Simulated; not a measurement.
# LaPt2: the cost of one run

Program: an electronic-structure code. Level of theory: reference: DFT r2SCAN, plane waves, PAW, scalar-relativistic, no spin polarisation. These are calculated values, not measurements.

## 1. The structure to begin with

It takes space group Fm-3m (No. 225, cubic). Conventional cell: a = 6.064 Å, b = 6.064 Å, c = 6.064 Å, α = 90.00°, β = 90.00°, γ = 90.00°. La (site symmetry m-3m) has 8 Pt at 2.63 Å as nearest neighbours. Pt (site symmetry -43m) is surrounded by 4 La at 2.63 Å.

Coordinates:

```
La Pt
1.0
     0.00000    3.03191    3.03191
     3.03191    0.00000    3.03191
     3.03191    3.03191    0.00000
La Pt
1 2
Cartesian
  0.0000 0.0000 0.0000
  1.5160 1.5160 1.5160
  4.5479 4.5479 4.5479
```

## 2. Reference

File input.yaml:

```yaml
crystal:
  lattice:
    - [0.0, 3.031914, 3.031914]
    - [3.031914, 0.0, 3.031914]
    - [3.031914, 3.031914, 0.0]
  atoms:
    - { symbol: La, position: [0.0, 0.0, 0.0] }
    - { symbol: Pt, position: [0.25, 0.25, 0.25] }
    - { symbol: Pt, position: [0.75, 0.75, 0.75] }
  symmetry: { tolerance: 0.0003 }
kpoints:
  mp_grid: { grid: [5, 5, 5], shift: [0, 0, 0] }
magnetization:
  spin_polarized: false
scf:
  occupations: { method: methfessel_paxton, width: 0.024 }
hamiltonian:
  pseudopotentials: { kind: paw }
  xc: r2scan
basis:
  ecutwfc: 500
output:
  forces: true
  stress: true
  eigenvalues: true
  write_density: true
  write_potential: true
  elf: true
  volumetric_format: npy
```

Run with:

```sh
> dft run input.yaml --threads 1 --pin off --max-ram 2560MiB --backend cpu --events-out ev --progress --plain --runs-dir out
```

Q: Estimate wall time and peak memory on 1 thread of Arm Neoverse V1, shared host.

About 5 s, with a peak of 0.45 GiB.
